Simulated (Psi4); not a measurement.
# SnCl2 (SMILES [Cl][Sn][Cl]): PBE/def2-TZVPP (core potential, sweep point 4)

Aim: the vertical singlet–triplet gap of SnCl2 at PBE/def2-TZVPP (core potential, sweep point 4), from 2 runs. Input form: a Python script.

The results are computed with Psi4 1.11.

**1. Starting point**

SnCl2: 3 atoms, total charge 0, spin state singlet. As SMILES, `[Cl][Sn][Cl]`. The shape is that of a PBE0-D4/def2-TZVP optimisation.

Bond lengths: Cl1–Sn2 2.363 Å, Sn2–Cl3 2.363 Å. Angles: Cl1–Sn2–Cl3 98.4°.

**2. A single-point energy at PBE/def2-TZVPP (core potential, sweep point 4)**

The input, job.py:

```python
import psi4

psi4.set_memory('1600 MB')
psi4.set_num_threads(1)
psi4.set_output_file('psi4.out', False)

molecule = psi4.geometry("""
0 1
Cl     1.154200     1.220700     0.756000
Sn    -0.796900     0.518900    -0.376600
Cl    -0.368200    -1.804500    -0.392600
symmetry c1
""")

options = {'puream': True, 'scf_type': 'pk', 'dft_radial_points': 99, 'dft_spherical_points': 590}
psi4.set_options(options)

e_tot, wfn = psi4.energy('pbe/def2-TZVPP', return_wfn=True)
print(f'pbe/def2-TZVPP energy: {e_tot:.10f} Eh')
```

Run with:

```sh
$ python job.py
```

psi4.out, cut to the lines that bear on the results:

```text
[...]
    !!!  WARNING: ECP capability is in beta. Please check occupations closely.  !!!
[...]
  Running in c1 symmetry.
[...]
  Nuclear repulsion =  210.297974598311555
[...]
  Multiplicity = 1
[...]
  Nalpha       = 28
  Nbeta        = 28
[...]
    Number of basis functions: 134
[...]
 WARNING: Atomic UHF is not converging! Try casting from a smaller basis or call Rob at CCMST.
   -------------------------
[...]
   @RKS iter   1: -1134.18391155233417   -9.37530e-01   6.32598e-03 ADIIS/DIIS
[...]
   @RKS iter  10: -1134.47281780901221   -1.26522e-08   1.25316e-07 DIIS
[...]
    Orbital Energies [Eh]
    ---------------------
    Doubly Occupied:
       1A   -100.643862     2A   -100.643858     3A     -9.158470
       4A     -9.158465     5A     -6.977581     6A     -6.977577
       7A     -6.974510     8A     -6.974506     9A     -6.972831
      10A     -6.972827    11A     -4.937166    12A     -3.322215
      13A     -3.315611    14A     -3.313645    15A     -0.984432
      16A     -0.981320    17A     -0.979593    18A     -0.979525
      19A     -0.974334    20A     -0.735428    21A     -0.718860
      22A     -0.446679    23A     -0.331184    24A     -0.300920
      25A     -0.299272    26A     -0.281770    27A     -0.270330
      28A     -0.255404
[...]
  @RKS Final Energy: -1134.47281780901221
   => Energetics <=
    Nuclear Repulsion Energy =            210.2979745983115549
    One-Electron Energy =               -2067.4867685419812915
    Two-Electron Energy =                 796.9319572774214748
    DFT Exchange-Correlation Energy =     -74.2159811427641358
    Empirical Dispersion Energy =           0.0000000000000000
    VV10 Nonlocal Energy =                  0.0000000000000000
    Total Energy =                      -1134.4728178090122128
[...]
 Multipole Moments:
 ------------------------------------------------------------------------------------
     Multipole            Electronic (a.u.)      Nuclear  (a.u.)        Total (a.u.)
 ------------------------------------------------------------------------------------
 L = 1.  Multiply by 2.5417464519 to convert [e a0] to [Debye]
 Dipole X            :        -34.1697875           33.1509764           -1.0188111
 Dipole Y            :         21.2070902          -20.5747249            0.6323653
 Dipole Z            :          0.0000004           -0.0000000            0.0000004
 Magnitude           :                                                    1.1991088
[...]
```

On the terminal:

```text
pbe/def2-TZVPP energy: -1134.4728178090 Eh
```

Run time: 12 s. Hardware: 1 thread of Intel Xeon Platinum 8488C (Sapphire Rapids), shared host; peak memory 0.95 GiB.

**3. The triplet**

The input, calc.py:

```python
import psi4

psi4.set_memory(1600000000)
psi4.set_num_threads(1)
psi4.set_output_file('output.dat', False)

mol = psi4.geometry("""
0 3
Cl     1.154200     1.220700     0.756000
Sn    -0.796900     0.518900    -0.376600
Cl    -0.368200    -1.804500    -0.392600
symmetry c1
""")

psi4.set_options({
    'basis': 'def2-TZVPP',
    'reference': 'uks',
    'puream': True,
    'scf_type': 'pk',
    'dft_radial_points': 99,
    'dft_spherical_points': 590,
    'maxiter': 150,
})

E = psi4.energy("pbe")
print(f'pbe energy: {E:.10f} Eh')
```

Run with:

```sh
$ python calc.py
```

output.dat, cut to the lines that bear on the results:

```text
[...]
    !!!  WARNING: ECP capability is in beta. Please check occupations closely.  !!!
[...]
  Running in c1 symmetry.
[...]
  Nuclear repulsion =  210.297974598311555
[...]
  Multiplicity = 3
[...]
  Nalpha       = 29
  Nbeta        = 27
[...]
    Number of basis functions: 134
[...]
   @UKS iter   1: -1133.90695244997482   -6.60571e-01   6.99992e-03 DIIS/ADIIS
[...]
   @UKS iter  11: -1134.36603050202439   -1.92449e-08   4.11484e-07 DIIS
[...]
   @S^2 Observed:                2.002542635E+00
[...]
    Orbital Energies [Eh]
    ---------------------
    Alpha Occupied:
       1A   -100.671739     2A   -100.671735     3A     -9.185066
       4A     -9.185059     5A     -7.008560     6A     -7.008556
       7A     -6.999061     8A     -6.999056     9A     -6.998578
      10A     -6.998573    11A     -4.938408    12A     -3.320863
      13A     -3.319526    14A     -3.315036    15A     -0.989611
      16A     -0.984099    17A     -0.979979    18A     -0.979946
      19A     -0.978942    20A     -0.759129    21A     -0.744006
      22A     -0.464607    23A     -0.359176    24A     -0.320711
      25A     -0.313441    26A     -0.297351    27A     -0.290386
      28A     -0.287219    29A     -0.153619
    Alpha Virtual:
[...]
  @UKS Final Energy: -1134.36603050202439
   => Energetics <=
    Nuclear Repulsion Energy =            210.2979745983115549
    One-Electron Energy =               -2066.6218015577296683
    Two-Electron Energy =                 796.1434057945145923
    DFT Exchange-Correlation Energy =     -74.1856093371209937
    Empirical Dispersion Energy =           0.0000000000000000
    VV10 Nonlocal Energy =                  0.0000000000000000
    Total Energy =                      -1134.3660305020243868
[...]
 Multipole Moments:
 ------------------------------------------------------------------------------------
     Multipole            Electronic (a.u.)      Nuclear  (a.u.)        Total (a.u.)
 ------------------------------------------------------------------------------------
 L = 1.  Multiply by 2.5417464519 to convert [e a0] to [Debye]
 Dipole X            :        -33.8460213           33.1509764           -0.6950449
 Dipole Y            :         21.0060344          -20.5747249            0.4313095
 Dipole Z            :          0.0000004           -0.0000000            0.0000004
 Magnitude           :                                                    0.8179947
[...]
```

The script printed:

```text
pbe energy: -1134.3660305020 Eh
```

It took 16 s on 1 thread of Intel Xeon Platinum 8488C (Sapphire Rapids), shared host; peak memory 0.95 GiB.

**4. Summary of results**

At PBE/def2-TZVPP (core potential, sweep point 4):

| quantity | value |
| --- | --- |
| singlet: total energy | -1134.47282 Eh |
| singlet: dipole moment | 3.05 D |
| singlet: HOMO energy | -6.95 eV |
| singlet: LUMO energy | -3.76 eV |
| singlet: HOMO–LUMO gap | 3.19 eV |
| triplet: total energy | -1134.36603 Eh |
| triplet: dipole moment | 2.08 D |
| triplet: HOMO energy (highest over α and β) | -4.18 eV |
| triplet: ⟨S²⟩ | 2.003 |
| vertical energy of the triplet above the singlet | 2.906 eV |

In words: At this shape the triplet lies 2.91 eV (67 kcal/mol) above the singlet.
